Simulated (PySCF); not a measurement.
# C3H8O2Si: core binding energies at several levels of theory, part 3 of 4

PySCF 2.14.0. Atoms count from 0.

**7. X-ray photoelectron lines: HF, X2C**

The job: settings as JSON, then the geometry in Å.

```
{"job": {"kind": "xps", "xc": "HF"}, "charge": 0, "multiplicity": 1}
C      1.964809     0.834469     0.037568
C      0.515779     0.654094     0.390078
O     -0.211532     1.610499     0.587647
C     -0.019707    -0.748594     0.463589
Si    -1.568908    -0.896814    -0.632656
O     -2.587066     0.325228    -0.174057
H      2.173228     0.354407    -0.932196
H      2.211824     1.901977    -0.011190
H      2.600080     0.331827     0.783999
H     -0.386473    -0.916434     1.491316
H      0.739909    -1.511689     0.239329
H     -2.223635    -2.215964    -0.409165
H     -1.145162    -0.802127    -2.065160
H     -2.068998     1.068350     0.184667
```

Level: delta-SCF UKS HF, pcX-2 on the ionised atom, pcseg-1 elsewhere, spin-free X2C.

Standard output:

```text
ground state, core basis on atom 0 (C), 159 functions
  cycle   1  E = -557.41533752  |g| = 8.45e-01
  cycle   2  E = -557.51409368  |g| = 6.36e-01
  cycle   3  E = -557.58991999  |g| = 7.89e-02
  cycle   4  E = -557.59240410  |g| = 3.12e-02
  cycle   5  E = -557.59269591  |g| = 9.79e-03
  cycle   6  E = -557.59275319  |g| = 4.52e-03
  cycle   7  E = -557.59276652  |g| = 1.51e-03
  cycle   8  E = -557.59276793  |g| = 4.91e-04
  E(ground) = -557.59276793 Eh
hole in C 1s of atom 0
  cycle   1  E = -546.33718124  |g| = 1.49e+00
  cycle   2  E = -546.69719305  |g| = 7.44e-01
  cycle   3  E = -546.87540274  |g| = 1.26e-01
  cycle   4  E = -546.88082367  |g| = 5.29e-02
  cycle   5  E = -546.88201218  |g| = 1.68e-02
  cycle   6  E = -546.88246111  |g| = 9.51e-03
  cycle   7  E = -546.88266695  |g| = 3.72e-03
  cycle   8  E = -546.88269807  |g| = 1.21e-03
  cycle   9  E = -546.88270183  |g| = 7.88e-04
  cycle  10  E = -546.88270360  |g| = 7.22e-04
  cycle  11  E = -546.88270585  |g| = 6.64e-04
  cycle  12  E = -546.88271127  |g| = 5.16e-04
  cycle  13  E = -546.88271729  |g| = 2.53e-04
  E(ion) = -546.88271729 Eh   <S^2> = 0.7854   hole on atom = 1.000   binding energy = 291.435 eV
ground state, core basis on atom 1 (C), 159 functions
  cycle   1  E = -557.60152424  |g| = 3.38e-02
  cycle   2  E = -557.60167368  |g| = 8.69e-03
  cycle   3  E = -557.60168547  |g| = 4.93e-03
  cycle   4  E = -557.60169017  |g| = 7.84e-04
  cycle   5  E = -557.60169033  |g| = 2.15e-04
  E(ground) = -557.60169033 Eh
hole in C 1s of atom 1
  cycle   1  E = -546.24264789  |g| = 1.49e+00
  cycle   2  E = -546.47743515  |g| = 9.64e-01
  cycle   3  E = -546.76404867  |g| = 2.29e-01
  cycle   4  E = -546.78293154  |g| = 7.75e-02
  cycle   5  E = -546.78604256  |g| = 2.91e-02
  cycle   6  E = -546.78819838  |g| = 2.78e-02
  cycle   7  E = -546.78942540  |g| = 2.83e-02
  cycle   8  E = -546.78587841  |g| = 2.46e-02
  cycle   9  E = -546.77992526  |g| = 1.76e-02
  cycle  10  E = -546.77960672  |g| = 1.02e-02
[... 30 cycles left out ...]
  cycle  41  E = -546.77917495  |g| = 3.96e-03
  cycle  42  E = -546.77914865  |g| = 3.98e-03
  cycle  43  E = -546.77918436  |g| = 3.95e-03
  cycle  44  E = -546.77929124  |g| = 3.89e-03
  cycle  45  E = -546.78007615  |g| = 6.61e-03
  cycle  46  E = -546.77903082  |g| = 4.13e-03
  cycle  47  E = -546.77903961  |g| = 4.15e-03
  cycle  48  E = -546.77901284  |g| = 4.21e-03
  cycle  49  E = -546.77873151  |g| = 5.19e-03
  cycle  50  E = -546.77911014  |g| = 4.01e-03
hole again with damping 0.5
  cycle   1  E = -546.24264789  |g| = 1.49e+00
  cycle   2  E = -546.47743515  |g| = 9.64e-01
  cycle   3  E = -546.77841607  |g| = 1.05e-01
  cycle   4  E = -546.78302574  |g| = 5.03e-02
  cycle   5  E = -546.78449629  |g| = 3.70e-02
  cycle   6  E = -546.78654185  |g| = 2.83e-02
  cycle   7  E = -546.78865228  |g| = 2.79e-02
  cycle   8  E = -546.78984907  |g| = 2.85e-02
  cycle   9  E = -546.78391369  |g| = 2.10e-02
  cycle  10  E = -546.77985801  |g| = 1.64e-02
[... 60 cycles left out ...]
  cycle  71  E = -546.77908808  |g| = 3.91e-03
  cycle  72  E = -546.77883827  |g| = 4.76e-03
  cycle  73  E = -546.77897255  |g| = 4.16e-03
  cycle  74  E = -546.78366336  |g| = 2.03e-02
  cycle  75  E = -546.78016009  |g| = 7.30e-03
  cycle  76  E = -546.77841213  |g| = 6.50e-03
  cycle  77  E = -546.77995679  |g| = 6.46e-03
  cycle  78  E = -546.78000246  |g| = 6.66e-03
  cycle  79  E = -546.78009205  |g| = 7.09e-03
  cycle  80  E = -546.78027750  |g| = 8.03e-03
hole again, all orbitals by overlap
  cycle   1  E = -546.24264789  |g| = 1.49e+00
  cycle   2  E = -546.47743515  |g| = 9.64e-01
  cycle   3  E = -546.77841607  |g| = 1.05e-01
  cycle   4  E = -546.78302574  |g| = 5.03e-02
  cycle   5  E = -546.78449629  |g| = 3.70e-02
  cycle   6  E = -546.78654185  |g| = 2.83e-02
  cycle   7  E = -546.78865228  |g| = 2.79e-02
  cycle   8  E = -546.78984907  |g| = 2.85e-02
  cycle   9  E = -546.78391369  |g| = 2.10e-02
  cycle  10  E = -546.77985801  |g| = 1.64e-02
[... 60 cycles left out ...]
  cycle  71  E = -546.77908808  |g| = 3.91e-03
  cycle  72  E = -546.77883827  |g| = 4.76e-03
  cycle  73  E = -546.77897255  |g| = 4.16e-03
  cycle  74  E = -546.78366336  |g| = 2.03e-02
  cycle  75  E = -546.78016009  |g| = 7.30e-03
  cycle  76  E = -546.77841213  |g| = 6.50e-03
  cycle  77  E = -546.77995679  |g| = 6.46e-03
  cycle  78  E = -546.78000246  |g| = 6.66e-03
  cycle  79  E = -546.78009205  |g| = 7.09e-03
  cycle  80  E = -546.78027750  |g| = 8.03e-03
  E(ion) = -546.78027750 Eh   <S^2> = 0.8439   hole on atom = 1.000   binding energy = 294.466 eV
ground state, core basis on atom 2 (O), 159 functions
  cycle   1  E = -557.62166637  |g| = 3.61e-02
  cycle   2  E = -557.62175695  |g| = 1.53e-02
  cycle   3  E = -557.62179061  |g| = 6.48e-03
  cycle   4  E = -557.62179804  |g| = 5.11e-04
  cycle   5  E = -557.62179819  |g| = 2.10e-04
  E(ground) = -557.62179819 Eh
hole in O 1s of atom 2
  cycle   1  E = -537.04630897  |g| = 2.20e+00
  cycle   2  E = -537.56334248  |g| = 1.20e+00
  cycle   3  E = -537.87487723  |g| = 1.12e-01
  cycle   4  E = -537.87947673  |g| = 2.95e-02
  cycle   5  E = -537.88007830  |g| = 1.42e-02
  cycle   6  E = -537.88032103  |g| = 4.47e-03
  cycle   7  E = -537.88034788  |g| = 1.91e-03
  cycle   8  E = -537.88035217  |g| = 9.34e-04
  cycle   9  E = -537.88035340  |g| = 2.97e-04
  E(ion) = -537.88035340 Eh   <S^2> = 0.7706   hole on atom = 1.000   binding energy = 537.192 eV
ground state, core basis on atom 3 (C), 159 functions
  cycle   1  E = -557.59545176  |g| = 4.45e-02
  cycle   2  E = -557.59566190  |g| = 2.70e-02
  cycle   3  E = -557.59578922  |g| = 5.29e-03
  cycle   4  E = -557.59579570  |g| = 6.78e-04
  cycle   5  E = -557.59579592  |g| = 2.50e-04
  E(ground) = -557.59579592 Eh
hole in C 1s of atom 3
  cycle   1  E = -546.35176798  |g| = 1.50e+00
  cycle   2  E = -546.69164888  |g| = 8.05e-01
  cycle   3  E = -546.90510749  |g| = 1.36e-01
  cycle   4  E = -546.91149540  |g| = 5.45e-02
  cycle   5  E = -546.91274613  |g| = 1.64e-02
  cycle   6  E = -546.91315090  |g| = 9.25e-03
  cycle   7  E = -546.91333015  |g| = 4.08e-03
  cycle   8  E = -546.91336201  |g| = 1.41e-03
  cycle   9  E = -546.91336500  |g| = 6.22e-04
  cycle  10  E = -546.91336572  |g| = 4.02e-04
  E(ion) = -546.91336572 Eh   <S^2> = 0.7830   hole on atom = 1.000   binding energy = 290.684 eV
ground state, core basis on atom 4 (Si), 170 functions
  cycle   1  E = -557.66962885  |g| = 7.74e-02
  cycle   2  E = -557.66998467  |g| = 1.06e-02
  cycle   3  E = -557.67000590  |g| = 4.46e-03
  cycle   4  E = -557.67001050  |g| = 1.51e-03
  cycle   5  E = -557.67001111  |g| = 4.59e-04
  E(ground) = -557.67001111 Eh
hole in Si 1s of atom 4
  cycle   1  E = -488.70585945  |g| = 4.32e+00
  cycle   2  E = -489.64252793  |g| = 1.01e+00
  cycle   3  E = -489.74207575  |g| = 1.14e-01
  cycle   4  E = -489.74571594  |g| = 4.64e-02
  cycle   5  E = -489.74654912  |g| = 8.56e-03
  cycle   6  E = -489.74661134  |g| = 3.47e-03
  cycle   7  E = -489.74663110  |g| = 1.69e-03
  cycle   8  E = -489.74663735  |g| = 9.59e-04
  cycle   9  E = -489.74663904  |g| = 4.94e-04
  E(ion) = -489.74663904 Eh   <S^2> = 0.7543   hole on atom = 1.000   binding energy = 1848.289 eV
hole in Si 2p of atom 4
  cycle   1  E = -553.42120074  |g| = 1.21e+00
  cycle   2  E = -553.70021647  |g| = 4.06e-01
  cycle   3  E = -553.73216860  |g| = 5.14e-02
  cycle   4  E = -553.73319562  |g| = 2.53e-02
  cycle   5  E = -553.73353028  |g| = 7.54e-03
  cycle   6  E = -553.73361086  |g| = 3.85e-03
  cycle   7  E = -553.73364237  |g| = 1.80e-03
  cycle   8  E = -553.73364906  |g| = 9.81e-04
  cycle   9  E = -553.73365064  |g| = 3.60e-04
  E(ion) = -553.73365064 Eh   <S^2> = 0.7595   hole on atom = 1.002   binding energy = 107.114 eV
  2p3/2 = 106.923 eV   2p1/2 = 107.518 eV
ground state, core basis on atom 5 (O), 159 functions
  cycle   1  E = -557.62671772  |g| = 3.56e-02
  cycle   2  E = -557.62682976  |g| = 7.59e-03
  cycle   3  E = -557.62683822  |g| = 4.24e-03
  cycle   4  E = -557.62684123  |g| = 5.10e-04
  cycle   5  E = -557.62684137  |g| = 1.69e-04
  E(ground) = -557.62684137 Eh
hole in O 1s of atom 5
  cycle   1  E = -537.07239979  |g| = 2.20e+00
  cycle   2  E = -537.60872561  |g| = 1.13e+00
  cycle   3  E = -537.87564624  |g| = 9.75e-02
  cycle   4  E = -537.87832821  |g| = 2.04e-02
  cycle   5  E = -537.87865478  |g| = 1.16e-02
  cycle   6  E = -537.87876989  |g| = 5.12e-03
  cycle   7  E = -537.87879293  |g| = 1.67e-03
  cycle   8  E = -537.87879551  |g| = 5.86e-04
  cycle   9  E = -537.87879588  |g| = 2.02e-04
  E(ion) = -537.87879588 Eh   <S^2> = 0.7677   hole on atom = 1.000   binding energy = 537.372 eV
```

It took 69 s on 1 thread of AMD EPYC 7R43, shared host; peak memory 0.73 GiB.

Diagnosis: The run did not converge. Numbers from the part that failed are no properties of the molecule.

**8. X-ray photoelectron lines: SCAN, X2C**

Same as in step 7 but for these lines:

```diff
@@ -1,2 +1,2 @@
-{"job": {"kind": "xps", "xc": "HF"}, "charge": 0, "multiplicity": 1}
+{"job": {"kind": "xps", "basis": "pcX-1"}, "charge": 0, "multiplicity": 1}
 C      1.964809     0.834469     0.037568
```

Level: delta-SCF UKS SCAN, pcX-1 on the ionised atom, pcseg-1 elsewhere, spin-free X2C.

Standard output:

```text
ground state, core basis on atom 0 (C), 138 functions
  cycle   1  E = -559.43843701  |g| = 9.77e-01
  cycle   2  E = -558.72215802  |g| = 2.08e+00
  cycle   3  E = -559.60398688  |g| = 3.40e-01
  cycle   4  E = -559.62898228  |g| = 1.16e-01
  cycle   5  E = -559.63105936  |g| = 6.23e-02
  cycle   6  E = -559.63183204  |g| = 8.05e-03
  cycle   7  E = -559.63184617  |g| = 2.57e-03
  cycle   8  E = -559.63185055  |g| = 9.75e-04
  cycle   9  E = -559.63184899  |g| = 1.39e-04
  E(ground) = -559.67633955 Eh
hole in C 1s of atom 0
  cycle   1  E = -548.37121938  |g| = 1.50e+00
  cycle   2  E = -547.44929317  |g| = 1.96e+00
  cycle   3  E = -548.76067322  |g| = 6.28e-01
  cycle   4  E = -548.79276594  |g| = 5.75e-01
  cycle   5  E = -548.92070001  |g| = 1.05e-01
  cycle   6  E = -548.92462440  |g| = 5.60e-02
  cycle   7  E = -548.92591467  |g| = 1.16e-02
  cycle   8  E = -548.92596702  |g| = 6.00e-03
  cycle   9  E = -548.92598594  |g| = 1.66e-03
  cycle  10  E = -548.92598765  |g| = 7.78e-04
  cycle  11  E = -548.92598692  |g| = 3.67e-04
  E(ion) = -548.96940713 Eh   <S^2> = 0.7668   hole on atom = 1.000   binding energy = 291.350 eV
ground state, core basis on atom 1 (C), 138 functions
  cycle   1  E = -559.63139091  |g| = 4.92e-02
  cycle   2  E = -559.63069634  |g| = 7.47e-02
  cycle   3  E = -559.63179405  |g| = 2.28e-02
  cycle   4  E = -559.63189421  |g| = 4.60e-03
  cycle   5  E = -559.63189864  |g| = 7.46e-04
  cycle   6  E = -559.63189850  |g| = 2.14e-04
  E(ground) = -559.67611876 Eh
hole in C 1s of atom 1
  cycle   1  E = -548.28016262  |g| = 1.50e+00
  cycle   2  E = -545.83285092  |g| = 2.48e+00
  cycle   3  E = -548.46340945  |g| = 8.97e-01
  cycle   4  E = -548.71144863  |g| = 5.69e-01
  cycle   5  E = -548.78442909  |g| = 3.54e-01
  cycle   6  E = -548.82453798  |g| = 1.59e-01
  cycle   7  E = -548.83754492  |g| = 2.84e-02
  cycle   8  E = -548.83802177  |g| = 1.16e-02
  cycle   9  E = -548.83812736  |g| = 5.06e-03
  cycle  10  E = -548.83816257  |g| = 2.87e-03
  cycle  11  E = -548.83818964  |g| = 1.75e-03
  cycle  12  E = -548.83820001  |g| = 8.46e-04
  cycle  13  E = -548.83819953  |g| = 4.53e-04
  E(ion) = -548.88138393 Eh   <S^2> = 0.8080   hole on atom = 1.000   binding energy = 293.740 eV
ground state, core basis on atom 2 (O), 138 functions
  cycle   1  E = -559.63391849  |g| = 4.05e-02
  cycle   2  E = -559.63329981  |g| = 6.46e-02
  cycle   3  E = -559.63411547  |g| = 1.98e-02
  cycle   4  E = -559.63418021  |g| = 6.69e-03
  cycle   5  E = -559.63419193  |g| = 6.17e-04
  cycle   6  E = -559.63419166  |g| = 2.40e-04
  E(ground) = -559.67614289 Eh
hole in O 1s of atom 2
  cycle   1  E = -539.03529305  |g| = 2.22e+00
  cycle   2  E = -537.52625318  |g| = 2.40e+00
  cycle   3  E = -539.41130499  |g| = 9.31e-01
  cycle   4  E = -539.80441435  |g| = 4.10e-01
  cycle   5  E = -539.85404295  |g| = 1.47e-01
  cycle   6  E = -539.86069349  |g| = 7.40e-02
  cycle   7  E = -539.86341033  |g| = 1.03e-02
  cycle   8  E = -539.86345769  |g| = 3.47e-03
  cycle   9  E = -539.86346408  |g| = 1.34e-03
  cycle  10  E = -539.86346609  |g| = 5.12e-04
  cycle  11  E = -539.86346592  |g| = 1.74e-04
  E(ion) = -539.90744608 Eh   <S^2> = 0.7640   hole on atom = 1.000   binding energy = 537.934 eV
ground state, core basis on atom 3 (C), 138 functions
  cycle   1  E = -559.63101857  |g| = 3.42e-02
  cycle   2  E = -559.63075309  |g| = 4.65e-02
  cycle   3  E = -559.63122578  |g| = 1.05e-02
  cycle   4  E = -559.63123593  |g| = 7.52e-03
  cycle   5  E = -559.63124844  |g| = 1.43e-03
  cycle   6  E = -559.63124812  |g| = 2.73e-04
  E(ground) = -559.67623720 Eh
hole in C 1s of atom 3
  cycle   1  E = -548.37664303  |g| = 1.51e+00
  cycle   2  E = -547.37680408  |g| = 2.03e+00
  cycle   3  E = -548.76757396  |g| = 6.61e-01
  cycle   4  E = -548.82268832  |g| = 5.58e-01
  cycle   5  E = -548.94393562  |g| = 9.54e-02
  cycle   6  E = -548.94632243  |g| = 5.90e-02
  cycle   7  E = -548.94763578  |g| = 1.05e-02
  cycle   8  E = -548.94768216  |g| = 4.00e-03
  cycle   9  E = -548.94769214  |g| = 9.34e-04
  cycle  10  E = -548.94769245  |g| = 4.90e-04
  E(ion) = -548.99115390 Eh   <S^2> = 0.7668   hole on atom = 1.000   binding energy = 290.756 eV
ground state, core basis on atom 4 (Si), 150 functions
  cycle   1  E = -559.73042171  |g| = 1.84e-01
  cycle   2  E = -559.73021041  |g| = 5.53e-02
  cycle   3  E = -559.72986591  |g| = 6.35e-02
  cycle   4  E = -559.73071759  |g| = 2.34e-02
  cycle   5  E = -559.73081391  |g| = 6.01e-03
  cycle   6  E = -559.73082277  |g| = 5.46e-04
  cycle   7  E = -559.73082211  |g| = 1.51e-04
  E(ground) = -559.73342022 Eh
hole in Si 1s of atom 4
  cycle   1  E = -490.78341826  |g| = 4.35e+00
  cycle   2  E = -490.06259880  |g| = 2.40e+00
  cycle   3  E = -488.76223393  |g| = 1.83e+00
  cycle   4  E = -491.63180959  |g| = 6.23e-01
  cycle   5  E = -491.76539893  |g| = 3.91e-01
  cycle   6  E = -491.81868266  |g| = 1.73e-01
  cycle   7  E = -491.83029455  |g| = 5.17e-02
  cycle   8  E = -491.83096977  |g| = 3.72e-02
  cycle   9  E = -491.83156019  |g| = 3.69e-03
  cycle  10  E = -491.83156596  |g| = 1.45e-03
  cycle  11  E = -491.83156656  |g| = 3.89e-04
  E(ion) = -491.84266011 Eh   <S^2> = 0.7521   hole on atom = 1.000   binding energy = 1847.402 eV
hole in Si 2p of atom 4
  cycle   1  E = -555.44126147  |g| = 1.23e+00
  cycle   2  E = -555.30340777  |g| = 1.10e+00
  cycle   3  E = -555.69125587  |g| = 3.65e-01
  cycle   4  E = -555.74145671  |g| = 1.88e-01
  cycle   5  E = -555.75215716  |g| = 8.78e-02
  cycle   6  E = -555.75518354  |g| = 3.36e-02
  cycle   7  E = -555.75563584  |g| = 7.80e-03
  cycle   8  E = -555.75565910  |g| = 2.78e-03
  cycle   9  E = -555.75566246  |g| = 6.70e-04
  cycle  10  E = -555.75566253  |g| = 2.26e-04
  E(ion) = -555.76924924 Eh   <S^2> = 0.7515   hole on atom = 1.003   binding energy = 107.871 eV
  2p3/2 = 107.631 eV   2p1/2 = 108.252 eV
ground state, core basis on atom 5 (O), 138 functions
  cycle   1  E = -559.63371534  |g| = 3.67e-02
  cycle   2  E = -559.63376938  |g| = 2.61e-02
  cycle   3  E = -559.63397423  |g| = 9.52e-03
  cycle   4  E = -559.63398138  |g| = 7.85e-03
  cycle   5  E = -559.63399481  |g| = 1.23e-03
  cycle   6  E = -559.63399413  |g| = 2.35e-04
  E(ground) = -559.67555175 Eh
hole in O 1s of atom 5
  cycle   1  E = -539.05287359  |g| = 2.21e+00
  cycle   2  E = -538.34362697  |g| = 2.27e+00
  cycle   3  E = -539.71864686  |g| = 5.95e-01
  cycle   4  E = -539.71331117  |g| = 5.86e-01
  cycle   5  E = -539.84416493  |g| = 1.70e-01
  cycle   6  E = -539.85592366  |g| = 4.52e-02
  cycle   7  E = -539.85702848  |g| = 7.21e-03
  cycle   8  E = -539.85705271  |g| = 3.41e-03
  cycle   9  E = -539.85705843  |g| = 9.24e-04
  cycle  10  E = -539.85705867  |g| = 2.94e-04
  E(ion) = -539.90048946 Eh   <S^2> = 0.7613   hole on atom = 1.000   binding energy = 538.107 eV
```

Wall time 34 s (1 thread of AMD EPYC 7R43, shared host); peak memory 0.53 GiB.

Binding energies by hole, beside the orbital energy of the ground state; the difference holds orbital relaxation and, for a density functional, its self-interaction error:

```csv
hole,stands for,environment,ΔSCF (eV; 2p as the shell's mean),−ε (eV),⟨S²⟩
C1s on C0,C0,methyl carbon α to a carbonyl,291.35,274.0,0.767
C1s on C1,C1,ketone carbonyl carbon,293.74,276.5,0.808
O1s on O2,O2,ketone oxygen,537.93,516.5,0.764
C1s on C3,C3,"sp3 CH2 bonded to Si, α to a carbonyl",290.76,273.9,0.767
Si1s on Si4,Si4,"silicon bonded to C, O, 2 H",1847.40,1794.0,0.752
Si2p on Si4,Si4,"silicon bonded to C, O, 2 H",107.84,96.8,0.751
O1s on O5,O5,"oxygen bonded to Si, H",538.11,516.0,0.761
```

With the spin-orbit splitting: Si4 2p3/2 107.63, 2p1/2 108.25 eV. The table gives each 2p level as the mean over the whole 2p shell (two parts 2p3/2, one part 2p1/2), which differs a little from the single hole in the log.

(Continued in part 4 of 4.)
